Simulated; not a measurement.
# SiB4N: a trial structure relaxed, part 2 of 3

Aim: relax a trial structure of SiB4N and see where it ends.

DFT PBE, scalar-relativistic, plane waves, PAW. Earlier steps stand in the parts before.

## (4) Coarse relaxation

input.yaml reads:

```yaml
crystal:
  lattice:
    - [0.0, 3.04555926, 3.04555926]
    - [3.04555926, 0.0, 3.04555926]
    - [3.04555926, 3.04555926, 0.0]
  atoms:
    - { symbol: Si, position: [0.0, 0.0, 0.0] }
    - { symbol: B, position: [0.87497219, 0.37500927, 0.37500927] }
    - { symbol: B, position: [0.37500927, 0.37500927, 0.37500927] }
    - { symbol: B, position: [0.37500927, 0.87497219, 0.37500927] }
    - { symbol: B, position: [0.37500927, 0.37500927, 0.87497219] }
    - { symbol: "N", position: [0.75, 0.75, 0.75] }
basis:
  ecutwfc: 420
kpoints:
  mp_grid: { grid: [6, 6, 6] }
hamiltonian:
  xc: pbe
scf:
  occupations: { method: gaussian, width: 0.1 }
  lower_state_search: "off"
output:
  forces: true
  stress: true
  eigenvalues: true
relax:
  adjacent_minimum: "off"
  f_tol: 0.04
  max_steps: 70
  cell: { stress_tol: 0.4 }
```

On the command line:

```console
> dft run input.yaml --threads 1 --pin off --max-ram 2560MiB --backend cpu --events-out ev --progress --plain --runs-dir out
```

Output:

```text
Warning: RAYON_NUM_THREADS=1 ignored (pool sized by the plan → 1); use --threads N
Engine: dft, x86_64-unknown-linux-gnu
Pseudopotentials: kind: paw
Pseudopotential: Si, paw, valence charge 4, recommended cutoff 420 eV (normal), Si.paw
Pseudopotential: B, paw, valence charge 3, recommended cutoff 420 eV (normal), B.paw
Pseudopotential: N, paw, valence charge 5, recommended cutoff 420 eV (normal), N.paw
Functional definition: PBE
  parameter kappa = 0.804
  parameter beta = 0.06672455060314922
  exchange = pbe_x(kappa = kappa, mu = beta*pi^2/3)
  correlation = pbe_c(beta = beta)
Crystal: 6 atoms, lattice volume = 56.498 Å³
Basis set: ecut = 420 eV, 1067 PW (Γ), exchange–correlation on 60×60×60 points (8 copies of the dense FFT grid, shifted against one another)
Bands: 17, of which v1, the nominal top of the filled ones, is band 11 counted from 1 (10 counted from 0)
Symmetry: 24 space group operations
Space group: F-43m (ITA 216), of the structure as read, at distance tolerance 3.8e-5 Å
k-points: 16 of 216 (time reversal used)
Non-local potential: Si, projectors of the file, l = 0: 2, l = 1: 2, l = 2: 2
Non-local potential: B, projectors of the file, l = 0: 2, l = 1: 2, l = 2: 1
Non-local potential: N, projectors of the file, l = 0: 2, l = 1: 2, l = 2: 1
PAW form: soft (Blöchl's): semilocal exchange-correlation on the pseudo side does not see the compensation charge
PAW one-centre angular grid: Si, 110 points (default); XC on 64 Gauss nodes
PAW one-centre angular grid: B, 110 points (default); XC on 64 Gauss nodes
PAW one-centre angular grid: N, 110 points (default); XC on 64 Gauss nodes
Initial density: superposition of atomic densities (neutral atoms: chi_scale 0, normalization atom), corrected by the library's trained network
Initial wavefunctions: pseudopotential atomic-orbital guess
Functional: x = pbe(κ = 0.804, μ = 0.2195149727645171), c = pbe(β = 0.06672455060314922)
SCF iter   1: F=—  HF=-1631.519327 eV  |F-HF|=—  |Δ(HF+E_count)|=         —  Δρ=4.27e-3  dr2=9.36e-3  ethr=1.77e-3  ⟨swp⟩=5.2  Hψ=1399  notcnv=0
preconditioner: auto → Kerker (q_TF=auto, 2.313 Å⁻¹)  [metal: Δε(μ)=0.072 eV  Ē_g=8.765 eV  σ=0.100 eV  W_gap=0.36  n_scr=14 (ndim 8)  ℏωp=22.6 eV  f_vac=0.000  D(μ)=1.48/eV (n_scr^D=14)]
SCF iter   2: F=—  HF=-1631.518587 eV  |F-HF|=—  |Δ(HF+E_count)|=   7.40e-4  Δρ=2.47e-3  dr2=3.23e-3  ethr=4.46e-5  ⟨swp⟩=1.2  Hψ=413  notcnv=0
SCF iter   3: F=—  HF=-1631.518127 eV  |F-HF|=—  |Δ(HF+E_count)|=   4.60e-4  Δρ=1.85e-4  dr2=1.71e-5  ethr=1.54e-5  ⟨swp⟩=2.1  Hψ=420  notcnv=0
SCF iter   4: F=—  HF=-1631.518129 eV  |F-HF|=—  |Δ(HF+E_count)|=   2.18e-6  Δρ=3.72e-5  dr2=4.98e-7  ethr=8.12e-8  ⟨swp⟩=2.4  Hψ=431  notcnv=0
iter 5 did not close the SCF: its close was put off for the readings that it lacked (scf_convergence_deferred on its scf_iter line)
SCF iter   5: F=-1631.518129 eV  HF=-1631.518129 eV  |F-HF|=2.00e-10  |Δ(HF+E_count)|=   1.04e-7  Δρ=5.54e-6  dr2=1.11e-8  ethr=2.37e-9  ⟨swp⟩=2.2  Hψ=427  notcnv=0
SCF iter   6: F=-1631.518129 eV  HF=-1631.518129 eV  |F-HF|=2.46e-11  |Δ(HF+E_count)|=   1.75e-9  Δρ=6.19e-7  dr2=1.69e-10  ethr=5.27e-11  ⟨swp⟩=3.6  Hψ=994  notcnv=0
SCF 1 converged in 6 iterations: F = -1631.518129 eV  dr2 = 1.69e-10
relax step   1: F+E_penalty+E_count = -1631.51812936 eV  Δ(F+E_penalty+E_count) = +0.000e0 eV  max|allowed force component| = 1.288e-1 eV/Å  Δτ_max = 0.0000 Å  P = -28.447 GPa  Ω = 56.498 Å³  (6 SCF iters, dr2 threshold 1.00e-7 eV, accepted)
Crystal: 6 atoms, lattice volume = 48.631 Å³
Basis set: ecut = 420 eV, 941 PW (Γ), exchange–correlation on 60×60×60 points (8 copies of the dense FFT grid, shifted against one another)
Initial density: handed on by an earlier stage of this run
Initial wavefunctions: those handed on with the density
iter 1 solved again at ethr=2.36e-3 eV; its pass at ethr=3.10e-3 eV (dr2=4.95e-1 eV) is discarded
SCF iter   1: F=—  HF=-1632.776049 eV  |F-HF|=—  |Δ(HF+E_count)|=         —  Δρ=2.23e-2  dr2=4.93e-1  ethr=2.36e-3  ⟨swp⟩=1.0  Hψ=1897  notcnv=0
preconditioner: auto → Kerker (q_TF=auto, 2.372 Å⁻¹)  [metal: Δε(μ)=0.057 eV  Ē_g=9.813 eV  σ=0.100 eV  W_gap=0.31  n_scr=14 (ndim 8)  ℏωp=24.4 eV  f_vac=0.000  D(μ)=3.06/eV (n_scr^D=26)]
SCF iter   2: F=—  HF=-1632.722947 eV  |F-HF|=—  |Δ(HF+E_count)|=   5.31e-2  Δρ=1.25e-2  dr2=1.63e-1  ethr=2.35e-3  ⟨swp⟩=1.0  Hψ=272  notcnv=0
SCF iter   3: F=—  HF=-1632.694688 eV  |F-HF|=—  |Δ(HF+E_count)|=   2.83e-2  Δρ=1.11e-3  dr2=5.15e-4  ethr=7.76e-4  ⟨swp⟩=2.1  Hψ=351  notcnv=0
SCF iter   4: F=—  HF=-1632.694773 eV  |F-HF|=—  |Δ(HF+E_count)|=   8.45e-5  Δρ=1.99e-4  dr2=2.35e-5  ethr=2.45e-6  ⟨swp⟩=2.4  Hψ=451  notcnv=0  defer=1
SCF iter   5: F=—  HF=-1632.694768 eV  |F-HF|=—  |Δ(HF+E_count)|=   4.96e-6  Δρ=5.82e-5  dr2=1.73e-6  ethr=1.12e-7  ⟨swp⟩=2.5  Hψ=436  notcnv=0  defer=1
SCF iter   6: F=-1632.694767 eV  HF=-1632.694767 eV  |F-HF|=3.10e-9  |Δ(HF+E_count)|=   4.41e-7  Δρ=5.56e-6  dr2=1.03e-8  ethr=2.86e-9  ⟨swp⟩=5.4  Hψ=1344  notcnv=0
SCF 2 converged in 6 iterations: F = -1632.694767 eV  dr2 = 1.03e-8
relax step   2: F+E_penalty+E_count = -1632.69476743 eV  Δ(F+E_penalty+E_count) = -1.177e0 eV  max|allowed force component| = 8.699e-2 eV/Å  Δτ_max = 0.0079 Å  P = -16.488 GPa  Ω = 48.631 Å³  energy of the carried Pulay correction = +1.522e-2 eV  (6 SCF iters, dr2 threshold 6.00e-7 eV, accepted)
Crystal: 6 atoms, lattice volume = 41.359 Å³
Basis set: ecut = 420 eV, 869 PW (Γ), exchange–correlation on 60×60×60 points (8 copies of the dense FFT grid, shifted against one another)
iter 1 solved again at ethr=2.88e-3 eV; its pass at ethr=3.10e-3 eV (dr2=6.05e-1 eV) is discarded
SCF iter   1: F=—  HF=-1633.024290 eV  |F-HF|=—  |Δ(HF+E_count)|=         —  Δρ=2.78e-2  dr2=6.04e-1  ethr=2.88e-3  ⟨swp⟩=1.0  Hψ=1938  notcnv=0
preconditioner: auto → Kerker (q_TF=auto, 2.437 Å⁻¹)  [metal: Δε(μ)=0.030 eV  Ē_g=11.142 eV  σ=0.100 eV  W_gap=0.17  n_scr=14 (ndim 8)  ℏωp=26.5 eV  f_vac=0.000  D(μ)=4.64/eV (n_scr^D=58)]
SCF iter   2: F=—  HF=-1632.948873 eV  |F-HF|=—  |Δ(HF+E_count)|=   7.54e-2  Δρ=1.60e-2  dr2=2.10e-1  ethr=2.88e-3  ⟨swp⟩=1.0  Hψ=272  notcnv=0
SCF iter   3: F=—  HF=-1632.906200 eV  |F-HF|=—  |Δ(HF+E_count)|=   4.27e-2  Δρ=1.33e-3  dr2=7.26e-4  ethr=1.00e-3  ⟨swp⟩=3.0  Hψ=470  notcnv=0
SCF iter   4: F=—  HF=-1632.905936 eV  |F-HF|=—  |Δ(HF+E_count)|=   2.65e-4  Δρ=2.07e-4  dr2=1.21e-5  ethr=3.46e-6  ⟨swp⟩=2.6  Hψ=490  notcnv=0
SCF iter   5: F=—  HF=-1632.905930 eV  |F-HF|=—  |Δ(HF+E_count)|=   5.43e-6  Δρ=3.84e-5  dr2=6.19e-7  ethr=5.75e-8  ⟨swp⟩=2.1  Hψ=442  notcnv=0
SCF iter   6: F=-1632.905930 eV  HF=-1632.905930 eV  |F-HF|=1.86e-11  |Δ(HF+E_count)|=   1.25e-7  Δρ=3.61e-6  dr2=2.42e-9  ethr=2.86e-9  ⟨swp⟩=6.0  Hψ=1272  notcnv=0
SCF 3 converged in 6 iterations: F = -1632.905930 eV  dr2 = 2.42e-9
relax step   3: F+E_penalty+E_count = -1632.90593007 eV  Δ(F+E_penalty+E_count) = -2.112e-1 eV  max|allowed force component| = 1.342e-1 eV/Å  Δτ_max = 0.0139 Å  P = +11.463 GPa  Ω = 41.359 Å³  energy of the carried Pulay correction = +3.148e-2 eV  (6 SCF iters, dr2 threshold 6.00e-7 eV, accepted)
Crystal: 6 atoms, lattice volume = 44.027 Å³
iter 1 solved again at ethr=5.13e-4 eV; its pass at ethr=3.10e-3 eV (dr2=1.08e-1 eV) is discarded
SCF iter   1: F=—  HF=-1633.008804 eV  |F-HF|=—  |Δ(HF+E_count)|=         —  Δρ=1.16e-2  dr2=1.14e-1  ethr=5.13e-4  ⟨swp⟩=1.0  Hψ=1740  notcnv=0
preconditioner: auto → Kerker (q_TF=auto, 2.412 Å⁻¹)  [metal: Δε(μ)=0.027 eV  Ē_g=10.642 eV  σ=0.100 eV  W_gap=0.15  n_scr=14 (ndim 8)  ℏωp=25.6 eV  f_vac=0.000  D(μ)=3.44/eV (n_scr^D=50)]
SCF iter   2: F=—  HF=-1632.993323 eV  |F-HF|=—  |Δ(HF+E_count)|=   1.55e-2  Δρ=6.96e-3  dr2=4.28e-2  ethr=5.13e-4  ⟨swp⟩=1.0  Hψ=272  notcnv=0
SCF iter   3: F=—  HF=-1632.983889 eV  |F-HF|=—  |Δ(HF+E_count)|=   9.43e-3  Δρ=5.45e-4  dr2=8.13e-5  ethr=2.04e-4  ⟨swp⟩=2.2  Hψ=417  notcnv=0
SCF iter   4: F=—  HF=-1632.983869 eV  |F-HF|=—  |Δ(HF+E_count)|=   2.02e-5  Δρ=8.74e-5  dr2=5.64e-6  ethr=3.87e-7  ⟨swp⟩=2.2  Hψ=447  notcnv=0
iter 5 did not close the SCF: its close was put off for the readings that it lacked (scf_convergence_deferred on its scf_iter line)
SCF iter   5: F=-1632.983868 eV  HF=-1632.983868 eV  |F-HF|=8.09e-8  |Δ(HF+E_count)|=   8.38e-7  Δρ=1.61e-5  dr2=1.28e-7  ethr=2.68e-8  ⟨swp⟩=1.3  Hψ=317  notcnv=0
SCF iter   6: F=-1632.983868 eV  HF=-1632.983868 eV  |F-HF|=1.01e-9  |Δ(HF+E_count)|=   3.42e-8  Δρ=2.32e-6  dr2=2.22e-9  ethr=6.10e-10  ⟨swp⟩=2.9  Hψ=1068  notcnv=0
the search or the solves at the SCF's close seem to have found levels that the self-consistency loop had missed (the run counts 1). By its estimate they hold under 1e-12 electrons; where the run keeps them, the occupations were computed again with them
SCF 4 converged in 6 iterations: F = -1632.983868 eV  dr2 = 2.22e-9
relax step   4: F+E_penalty+E_count = -1632.98386844 eV  Δ(F+E_penalty+E_count) = -7.794e-2 eV  max|allowed force component| = 4.947e-3 eV/Å  Δτ_max = 0.0126 Å  P = -1.520 GPa  Ω = 44.027 Å³  energy of the carried Pulay correction = +2.524e-2 eV  (6 SCF iters, dr2 threshold 6.00e-7 eV, accepted)
Crystal: 6 atoms, lattice volume = 43.667 Å³
iter 1 solved again at ethr=1.08e-5 eV; its pass at ethr=3.10e-3 eV (dr2=2.27e-3 eV) is discarded
SCF iter   1: F=—  HF=-1632.986875 eV  |F-HF|=—  |Δ(HF+E_count)|=         —  Δρ=1.62e-3  dr2=2.28e-3  ethr=1.08e-5  ⟨swp⟩=1.0  Hψ=1441  notcnv=0
preconditioner: auto → Kerker (q_TF=auto, 2.415 Å⁻¹)  [metal: Δε(μ)=0.028 eV  Ē_g=10.704 eV  σ=0.100 eV  W_gap=0.16  n_scr=14 (ndim 8)  ℏωp=25.8 eV  f_vac=0.000  D(μ)=3.98/eV (n_scr^D=58)]
SCF iter   2: F=—  HF=-1632.986600 eV  |F-HF|=—  |Δ(HF+E_count)|=   2.75e-4  Δρ=9.28e-4  dr2=7.87e-4  ethr=1.08e-5  ⟨swp⟩=1.0  Hψ=272  notcnv=0
SCF iter   3: F=—  HF=-1632.986445 eV  |F-HF|=—  |Δ(HF+E_count)|=   1.54e-4  Δρ=8.38e-5  dr2=3.05e-6  ethr=3.75e-6  ⟨swp⟩=1.3  Hψ=315  notcnv=0
SCF iter   4: F=—  HF=-1632.986445 eV  |F-HF|=—  |Δ(HF+E_count)|=   2.38e-7  Δρ=1.23e-5  dr2=5.90e-8  ethr=1.45e-8  ⟨swp⟩=2.2  Hψ=423  notcnv=0
iter 5 did not close the SCF: its close was put off for the readings that it lacked (scf_convergence_deferred on its scf_iter line)
SCF iter   5: F=-1632.986445 eV  HF=-1632.986445 eV  |F-HF|=2.26e-9  |Δ(HF+E_count)|=   1.01e-8  Δρ=2.99e-6  dr2=3.96e-9  ethr=2.81e-10  ⟨swp⟩=2.2  Hψ=417  notcnv=0
SCF iter   6: F=-1632.986445 eV  HF=-1632.986445 eV  |F-HF|=1.68e-11  |Δ(HF+E_count)|=  9.76e-10  Δρ=3.03e-7  dr2=3.50e-11  ethr=1.88e-11  ⟨swp⟩=1.0  Hψ=787  notcnv=0
SCF 5 converged in 6 iterations: F = -1632.986445 eV  dr2 = 3.50e-11
relax step   5: F+E_penalty+E_count = -1632.98644546 eV  Δ(F+E_penalty+E_count) = -2.577e-3 eV  max|allowed force component| = 4.814e-3 eV/Å  Δτ_max = 0.0015 Å  P = +0.013 GPa  Ω = 43.667 Å³  energy of the carried Pulay correction = +2.606e-2 eV  (6 SCF iters, dr2 threshold 6.00e-7 eV, accepted)
Basis set: ecut = 420 eV, 869 PW (Γ), exchange–correlation on 54×54×54 points (8 copies of the dense FFT grid, shifted against one another)
Initial wavefunctions: pseudopotential atomic-orbital guess (no wavefunctions were taken with the density)
iter 1 solved again at ethr=1.92e-7 eV; its pass at ethr=3.10e-3 eV (dr2=4.02e-5 eV) is discarded
SCF iter   1: F=—  HF=-1632.977045 eV  |F-HF|=—  |Δ(HF+E_count)|=         —  Δρ=5.14e-4  dr2=1.67e-5  ethr=1.92e-7  ⟨swp⟩=3.0  Hψ=2076  notcnv=0
preconditioner: auto → Kerker (q_TF=auto, 2.415 Å⁻¹)  [metal: Δε(μ)=0.019 eV  Ē_g=10.706 eV  σ=0.100 eV  W_gap=0.11  n_scr=14 (ndim 8)  ℏωp=25.8 eV  f_vac=0.000  D(μ)=3.97/eV (n_scr^D=58)]
SCF iter   2: F=—  HF=-1632.977068 eV  |F-HF|=—  |Δ(HF+E_count)|=   2.34e-5  Δρ=2.69e-4  dr2=4.32e-6  ethr=7.95e-8  ⟨swp⟩=2.0  Hψ=444  notcnv=0
SCF iter   3: F=—  HF=-1632.977078 eV  |F-HF|=—  |Δ(HF+E_count)|=   1.01e-5  Δρ=1.65e-5  dr2=5.58e-8  ethr=2.06e-8  ⟨swp⟩=2.0  Hψ=445  notcnv=0
SCF iter   4: F=—  HF=-1632.977080 eV  |F-HF|=—  |Δ(HF+E_count)|=   1.41e-6  Δρ=1.90e-6  dr2=2.77e-9  ethr=2.66e-10  ⟨swp⟩=2.4  Hψ=455  notcnv=0
iter 5 did not close the SCF: its close was put off for the readings that it lacked (scf_convergence_deferred on its scf_iter line)
SCF iter   5: F=-1632.977080 eV  HF=-1632.977080 eV  |F-HF|=4.77e-12  |Δ(HF+E_count)|=  3.42e-10  Δρ=2.27e-7  dr2=1.73e-11  ethr=1.32e-11  ⟨swp⟩=1.0  Hψ=272  notcnv=0
SCF iter   6: F=-1632.977080 eV  HF=-1632.977080 eV  |F-HF|=2.27e-13  |Δ(HF+E_count)|=  2.27e-13  Δρ=4.71e-8  dr2=7.37e-13  ethr=1.00e-12  ⟨swp⟩=1.8  Hψ=648  notcnv=0
SCF 6 converged in 6 iterations: F = -1632.977080 eV  dr2 = 7.37e-13
relax step   6: F+E_penalty+E_count = -1632.97707969 eV  Δ(F+E_penalty+E_count) = +9.366e-3 eV  max|allowed force component| = 5.123e-3 eV/Å  Δτ_max = 0.0000 Å  P = -0.348 GPa  Ω = 43.667 Å³  stress off target by 3.48e-1 GPa  SCF on the basis re-selected at this cell (its energy is not comparable with the rows above)  (6 SCF iters)
basis re-selected at this cell: Δ(F+E_penalty+E_count) = +9.366e-3 eV, ΔP = -0.362 GPa vs the last step (what re-selecting the basis moved, of the pressure what is left beyond the Pulay correction that the steps carried, after the strain that the cell walked since its last selection, with what the two solves' SCF thresholds leave and, on support functions, any second-order correction that the steps lacked; it is no measure of the basis error at this ecutwfc). The dense FFT grid was sized anew with the basis: this SCF ran on 27×27×27 points, the steps before it on 30×30×30, so part of this shift can come from that change (see relax.cell in the input reference). This SCF's stress stands 3.48e-1 GPa from its target on what of the cell is left free (relax.cell.stress_tol is 4.00e-1 GPa) and its largest allowed force component is 5.12e-3 eV/Å (relax.f_tol is 4.00e-2 eV/Å): within both
SCF converged after 6 iterations
Free energy (F): -1632.977080 eV
Harris-Foulkes:  -1632.977080 eV  (|F-HF|=2.27e-13)
Internal energy: -1632.957249 eV  (E = F + TS)
E sigma→0 (E₀):  -1632.967164 eV
Entropy (-TS):   -0.019831 eV (-3.305 meV/atom)
Fermi energy:    12.760715 eV
--- Per-component energies (eV) ---
  E_band       = 114.866840
  E_kinetic    = 357.629909
  E_local      = -153.487004  (includes V_loc(G=0)·N_el)
  E_nonlocal   = 118.146157
  E_hartree    = 49.035976
  E_xc         = -243.706669
  E_vxc        = -276.051366  (∫ρ·V_xc dr)
  E_paw        = -951.602783  (= ΣΔE_a)
  E_vpaw       = -29.442884  (= ΣTr[D̂ρ^β])
  E_aug_tail   = 0.000079  (compensation charges beyond the density's cutoff)
  E_ewald      = -808.972914
  E_smearing   = -0.019831  (= −TS)
  E_closure    = 0.000000  (closes the sum)
  Σ components = -1632.977080   (vs F -1632.977080, Δ=0.00e0)
--- Forces (eV/Å), atoms counted from 1 ---
  atom   1  Si     0.00000000    -0.00000000     0.00000000
  atom   2  B     -0.00512273     0.00512273     0.00512273
  atom   3  B     -0.00512273    -0.00512273    -0.00512273
  atom   4  B      0.00512273    -0.00512273     0.00512273
  atom   5  B      0.00512273     0.00512273    -0.00512273
  atom   6  N     -0.00000000     0.00000000     0.00000000
  max |Σ_I F_I| component: 4.81e-16 eV/Å
--- Stress (GPa, compression-positive) ---
       -0.348482      -0.000000      -0.000000
       -0.000000      -0.348482      -0.000000
       -0.000000      -0.000000      -0.348482
  P = ⅓ Tr σ = -0.3485 GPa (-3.485 kbar)
--- Band table (eV; the first three rows and the last of 16) ---
  k-point 0: bands = ["-5.7983", "1.8815", "4.5634", "5.8830", "5.8830", "5.8830", "8.4786", "8.4786", "8.4786", "10.4217", "10.4217", "11.2693", "12.1130", "12.1130", "12.1130", "19.9785", "19.9785"]
  k-point 1: bands = ["-5.4901", "1.2088", "3.8034", "5.3759", "5.6929", "5.6929", "8.4194", "8.4194", "9.2309", "9.9782", "9.9782", "12.2796", "13.6519", "13.6519", "13.7276", "18.8589", "19.8890"]
  k-point 2: bands = ["-4.6125", "-0.5975", "3.0462", "5.0053", "5.5206", "5.5206", "7.3761", "7.3761", "10.2377", "11.3780", "11.3780", "14.6739", "15.2585", "15.2585", "15.6665", "18.2589", "18.8357"]
  k-point 15: bands = ["-2.9689", "-0.3398", "-0.0466", "1.1141", "5.0349", "6.0594", "8.1324", "10.4772", "12.6452", "12.7111", "13.4757", "14.4338", "14.9758", "16.3848", "16.8590", "18.3147", "19.4664"]
--- Relaxed structure (5 steps of the walk, 5 accepted, 1 SCFs on fresh bases) ---
  F+E_penalty+E_count = -1632.97707969 eV   max|allowed force component| = 5.123e-3 eV/Å   (the final SCF, on the basis selected at the relaxed cell)
  cell:  # Å, volume = 43.6666 Å³
    - [4.470116858892183e-33, 2.794943200422964, 2.794943200422964]
    - [2.794943200422964, -1.7542947586050125e-32, 2.794943200422964]
    - [2.794943200422964, 2.794943200422964, -9.161111908813196e-34]
  atoms:
    - { symbol: Si, position: [5.221251831140126e-19, -3.441279615978722e-19, -8.899861075807075e-20] }
    - { symbol: B, position: [0.8727565780668987, 0.3757478073110338, 0.37574780731103374] }
    - { symbol: B, position: [0.3757478073110338, 0.3757478073110338, 0.3757478073110338] }
    - { symbol: B, position: [0.3757478073110338, 0.8727565780668987, 0.37574780731103374] }
    - { symbol: B, position: [0.3757478073110338, 0.3757478073110338, 0.8727565780668987] }
    - { symbol: N, position: [0.7499999999999999, 0.7499999999999999, 0.7499999999999999] }
```

It took 24 s on 1 thread of Intel Xeon at 2.50GHz (Skylake/Cascade Lake), shared host; peak memory 0.35 GiB.

Relaxation path:

| step | energy from step 1 (eV/cell) | largest force component (eV/Å) | pressure (GPa) | volume (Å³) |
| --- | --- | --- | --- | --- |
| 1 | 0.0000 | 0.1288 | -28.45 | 56.50 |
| 2 | -1.1766 | 0.0870 | -16.49 | 48.63 |
| 3 | -1.3878 | 0.1342 | 11.46 | 41.36 |
| 4 | -1.4657 | 0.0049 | -1.52 | 44.03 |
| 5 | -1.4683 | 0.0048 | 0.01 | 43.67 |
| 6 | -1.4590 | 0.0051 | -0.35 | 43.67 |

Step 1 is the start. Step 6 repeats the geometry before it on a plane-wave basis chosen anew for that cell, so its energy need not be comparable with the rows above.

Lengths and angles in the start's conventional setting:

|  | before | after | change |
| --- | --- | --- | --- |
| a (Å) | 6.091 | 5.590 | -8.2 % |
| b (Å) | 6.091 | 5.590 | -8.2 % |
| c (Å) | 6.091 | 5.590 | -8.2 % |
| volume (Å³/atom) | 9.42 | 7.28 | -22.7 % |
| shortest distance (Å) | 2.153 | 1.965 | -8.8 % |
| space group (0.01 Å) | F-43m | F-43m | same |

The run keeps the 24 symmetry operations of the start, so it could not have lowered the symmetry.

## (5) Spin check on a coarse mesh

input.yaml reads:

```yaml
crystal:
  lattice:
    - [0.0, 2.7949432004, 2.7949432004]
    - [2.7949432004, 0.0, 2.7949432004]
    - [2.7949432004, 2.7949432004, 0.0]
  atoms:
    - { symbol: Si, position: [0.0, 0.0, 0.0] }
    - { symbol: B, position: [0.6242521927, 0.6242521927, 0.1272434219] }
    - { symbol: B, position: [0.6242521927, 0.1272434219, 0.6242521927] }
    - { symbol: B, position: [0.1272434219, 0.6242521927, 0.6242521927] }
    - { symbol: B, position: [0.6242521927, 0.6242521927, 0.6242521927] }
    - { symbol: "N", position: [0.25, 0.25, 0.25], spin: 1.0 }
basis:
  ecutwfc: 420
kpoints:
  mp_grid: { grid: [6, 6, 6] }
hamiltonian:
  xc: pbe
scf:
  occupations: { method: gaussian, width: 0.1 }
  lower_state_search: "off"
output:
  forces: true
  stress: true
  eigenvalues: true
  populations: true
magnetization:
  spin_polarized: true
```

On the command line:

```console
> dft run input.yaml --threads 1 --pin off --max-ram 2560MiB --backend cpu --events-out ev --progress --plain --runs-dir out
```

Output, cut to the lines that bear on the results:

```text
[...]
SCF converged after 20 iterations
Magnetization: 0.0000 μB (10.5000 up, 10.5000 down)
Absolute magnetization: 0.0000 μB (∫|ρ↑−ρ↓|, with the PAW one-centre terms)
Spin contamination: 0.0000 ħ² per cell (⟨S²⟩ above its minimum at these occupations)
[...]
--- Löwdin populations: 6 sites ---
  site symbol       q [e]    m [muB]
     0     Si      2.8180     0.0000
     1      B      3.1180    -0.0000
     2      B      3.1180    -0.0000
     3      B      3.1180    -0.0000
     4      B      3.1180    -0.0000
     5      N      5.4295     0.0000
  spilling = 0.013359 (of n_electrons = 21.000000)
```

It took 8.7 s on 1 thread of Intel Xeon at 2.50GHz (Skylake/Cascade Lake), shared host; peak memory 0.33 GiB.

By site:

```csv
atom,Löwdin electrons
Si1,2.82
B2,3.12
B3,3.12
B4,3.12
B5,3.12
N6,5.43
```

The Löwdin counts miss 0.28 of the 21 electrons, which the atomic orbitals do not span, so they are no charges.

The same cell is solved with trial moments on N. The largest site moment that stays is 0.00 μB and the cell's total 0.00 μB. The workflow keeps spin only above 0.25 μB on a site, so the next run goes without spin.

(Part 2 of 3 ends here.)
